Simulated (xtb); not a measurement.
# C2H6FPSi (SMILES C=C(F)[SiH2]P) at 6 levels

Wanted: a comparison of 6 runs (GFN-FF) of C2H6FPSi. 

The results are computed with xtb 6.7.1.

## 1. The molecule

The species is C2H6FPSi (11 atoms), meant as a singlet with charge 0. As SMILES, `C=C(F)[SiH2]P`. Geometry: relaxed at GFN2-xTB. This is one conformer, not always the lowest.

Bond lengths: C1–C2 1.322 Å, C2–F3 1.361 Å, C2–Si4 1.902 Å, Si4–P5 2.243 Å, C1–H6 1.073 Å, C1–H7 1.078 Å, Si4–H8 1.463 Å, Si4–H9 1.464 Å, P5–H10 1.386 Å, P5–H11 1.384 Å. Some angles: C1–C2–F3 118.2°, C1–C2–Si4 128.9°, F3–C2–Si4 112.9°, C2–Si4–P5 111.7°, C2–C1–H6 120.0°, C2–C1–H7 122.2°, C2–Si4–H8 107.6°, C2–Si4–H9 107.1°, P5–Si4–H8 108.2°, P5–Si4–H9 109.3°.

## 2. The energy at GFN-FF (ALPB aniline) (run 1)

The input, struc.tmol:

```
$coord
      2.987845975646      1.127561784042      1.983966766461  c
      1.568038046431     -0.604353311917      0.878250216420  c
      2.741671353391     -2.567268529349     -0.297291713926  f
     -2.010857569214     -0.729245311493      0.569733529313  si
     -3.279374024892      0.170226529306     -3.372386344746  p
      2.120953013235      2.702875276052      2.922234684599  h
      5.021531436446      1.020697771694      1.992772890202  h
     -2.811326658345     -3.307606533194      1.167888539541  h
     -3.043819663457      1.153602210039      2.312722420362  h
     -1.827497443342      2.337836880558     -3.607978500703  h
     -1.467164465898     -1.304326765739     -4.549931384784  h
$end
```

Started as:

```
$ xtb struc.tmol --alpb aniline --uhf 0 --gfnff | tee xtb.out
```

Standard output:

```text
* xtb version 6.7.1
[...]
      * Solvation model:               ALPB
        Solvent                        aniline
[...]
        Solvent mass                       9.3130E+01 g/mol
[...]
         ::                     SUMMARY                     ::
         :::::::::::::::::::::::::::::::::::::::::::::::::::::
         :: total energy              -1.350568699169 Eh    ::
         :: total w/o Gsolv           -1.339705406049 Eh    ::
         :: total w/o Gsasa/hb        -1.345938674398 Eh    ::
         :: gradient norm              0.029302497087 Eh/a0 ::
         ::.................................................::
         :: bond energy               -1.385535526953 Eh    ::
         :: angle energy               0.015692781887 Eh    ::
         :: torsion energy             0.000138460473 Eh    ::
         :: repulsion energy           0.062015959245 Eh    ::
         :: electrostat energy        -0.025961716011 Eh    ::
         :: dispersion energy         -0.005660033458 Eh    ::
         :: HB energy                 -0.000001628706 Eh    ::
         :: XB energy                  0.000000000000 Eh    ::
         :: bonded atm energy         -0.000393702526 Eh    ::
         :: external energy            0.000000000000 Eh    ::
[...]
molecular dipole:
                 x           y           z       tot (Debye)
 q only:       -0.988       0.961       0.179       3.533
           -------------------------------------------------
          | TOTAL ENERGY               -1.350568699169 Eh   |
          | GRADIENT NORM               0.029302497087 Eh/α |
           -------------------------------------------------
########################################################################
[WARNING] Runtime exception occurred
-1- gfnff_setup: Could not read topology file.
########################################################################
[...]
```

Standard error:

```text
normal termination of xtb
```

It took 0.031 s on 1 thread of Intel Xeon Platinum 8259CL at 2.50GHz (Skylake/Cascade Lake), shared host.

## 3. The energy at GFN-FF (ALPB benzaldehyde) (run 2)

The input, mol.coord:

```
$coord
      2.987845975646      1.127561784042      1.983966766461  c
      1.568038046431     -0.604353311917      0.878250216420  c
      2.741671353391     -2.567268529349     -0.297291713926  f
     -2.010857569214     -0.729245311493      0.569733529313  si
     -3.279374024892      0.170226529306     -3.372386344746  p
      2.120953013235      2.702875276052      2.922234684599  h
      5.021531436446      1.020697771694      1.992772890202  h
     -2.811326658345     -3.307606533194      1.167888539541  h
     -3.043819663457      1.153602210039      2.312722420362  h
     -1.827497443342      2.337836880558     -3.607978500703  h
     -1.467164465898     -1.304326765739     -4.549931384784  h
$end
```

Started as:

```
$ xtb mol.coord --alpb benzaldehyde --gfnff --chrg 0 --parallel 1 | tee out.txt
```

Standard output:

```text
* xtb version 6.7.1
[...]
      * Solvation model:               ALPB
        Solvent                        benzaldehyde
[...]
        Solvent mass                       1.0612E+02 g/mol
[...]
         ::                     SUMMARY                     ::
         :::::::::::::::::::::::::::::::::::::::::::::::::::::
         :: total energy              -1.348029535375 Eh    ::
         :: total w/o Gsolv           -1.340505216549 Eh    ::
         :: total w/o Gsasa/hb        -1.343634632239 Eh    ::
         :: gradient norm              0.028757644037 Eh/a0 ::
         ::.................................................::
         :: bond energy               -1.385535526953 Eh    ::
         :: angle energy               0.015692781887 Eh    ::
         :: torsion energy             0.000138460473 Eh    ::
         :: repulsion energy           0.062015959245 Eh    ::
         :: electrostat energy        -0.026761526511 Eh    ::
         :: dispersion energy         -0.005660033458 Eh    ::
         :: HB energy                 -0.000001628706 Eh    ::
         :: XB energy                  0.000000000000 Eh    ::
         :: bonded atm energy         -0.000393702526 Eh    ::
         :: external energy            0.000000000000 Eh    ::
[...]
molecular dipole:
                 x           y           z       tot (Debye)
 q only:       -0.913       0.876       0.161       3.242
           -------------------------------------------------
          | TOTAL ENERGY               -1.348029535375 Eh   |
          | GRADIENT NORM               0.028757644037 Eh/α |
           -------------------------------------------------
########################################################################
[WARNING] Runtime exception occurred
-1- gfnff_setup: Could not read topology file.
########################################################################
[...]
```

Standard error:

```text
normal termination of xtb
```

Run time: 0.031 s. Hardware: 1 thread of Intel Xeon Platinum 8259CL at 2.50GHz (Skylake/Cascade Lake), shared host.

Runs 3 to 5 aren't shown in full; the table further down has their settings and results.

## 4. A single-point energy at GFN-FF (ALPB nitromethane) (run 6)

mol.coord is that of step 3.

Started as:

```
$ xtb mol.coord --gff --alpb nitromethane > mol.out
```

Standard output:

```text
* xtb version 6.7.1
[...]
      * Solvation model:               ALPB
        Solvent                        nitromethane
[...]
        Solvent mass                       6.1040E+01 g/mol
[...]
         ::                     SUMMARY                     ::
         :::::::::::::::::::::::::::::::::::::::::::::::::::::
         :: total energy              -1.346092893006 Eh    ::
         :: total w/o Gsolv           -1.340299158936 Eh    ::
         :: total w/o Gsasa/hb        -1.344350641153 Eh    ::
         :: gradient norm              0.028817595526 Eh/a0 ::
         ::.................................................::
         :: bond energy               -1.385535526953 Eh    ::
         :: angle energy               0.015692781887 Eh    ::
         :: torsion energy             0.000138460473 Eh    ::
         :: repulsion energy           0.062015959245 Eh    ::
         :: electrostat energy        -0.026555468898 Eh    ::
         :: dispersion energy         -0.005660033458 Eh    ::
         :: HB energy                 -0.000001628706 Eh    ::
         :: XB energy                  0.000000000000 Eh    ::
         :: bonded atm energy         -0.000393702526 Eh    ::
         :: external energy            0.000000000000 Eh    ::
[...]
molecular dipole:
                 x           y           z       tot (Debye)
 q only:       -0.953       0.900       0.162       3.358
           -------------------------------------------------
          | TOTAL ENERGY               -1.346092893006 Eh   |
          | GRADIENT NORM               0.028817595526 Eh/α |
           -------------------------------------------------
########################################################################
[WARNING] Runtime exception occurred
-1- gfnff_setup: Could not read topology file.
########################################################################
[...]
```

Standard error:

```text
normal termination of xtb
```

Run time: 0.047 s. Hardware: 1 thread of Intel Xeon Platinum 8259CL at 2.50GHz (Skylake/Cascade Lake), shared host.

## 5. Overview of the runs

```
run                       level  energy (Eh)  dipole moment (D)  dispersion energy (kJ/mol)  solvation energy (kJ/mol)  wall time
  1       GFN-FF (ALPB aniline)    -1.350569               3.53                      -14.86                      -28.5    0.031 s
  2  GFN-FF (ALPB benzaldehyde)    -1.348030               3.24                      -14.86                      -19.8    0.031 s
  3           GFN-FF (ALPB cs2)    -1.349409               3.21                      -14.86                      -23.4    0.026 s
  4          GFN-FF (ALPB dmso)    -1.350194               3.23                      -14.86                      -25.7    0.047 s
  5  GFN-FF (ALPB ethylacetate)    -1.350048               3.21                      -14.86                      -25.1    0.047 s
  6  GFN-FF (ALPB nitromethane)    -1.346093               3.36                      -14.86                      -15.2    0.047 s
```

## 6. Results

| quantity | value |
| --- | --- |
| run 6: steric energy (arbitrary zero) | -1.34609 Eh |
| run 6: dipole moment (from atomic charges) | 3.36 D |
| run 6: dispersion energy | -14.86 kJ/mol |
| run 6: solvent term in the energy | -15.2 kJ/mol |

Over the runs the total energy spans 0.122 eV. All runs together took 0.23 s, the longest 0.047 s.
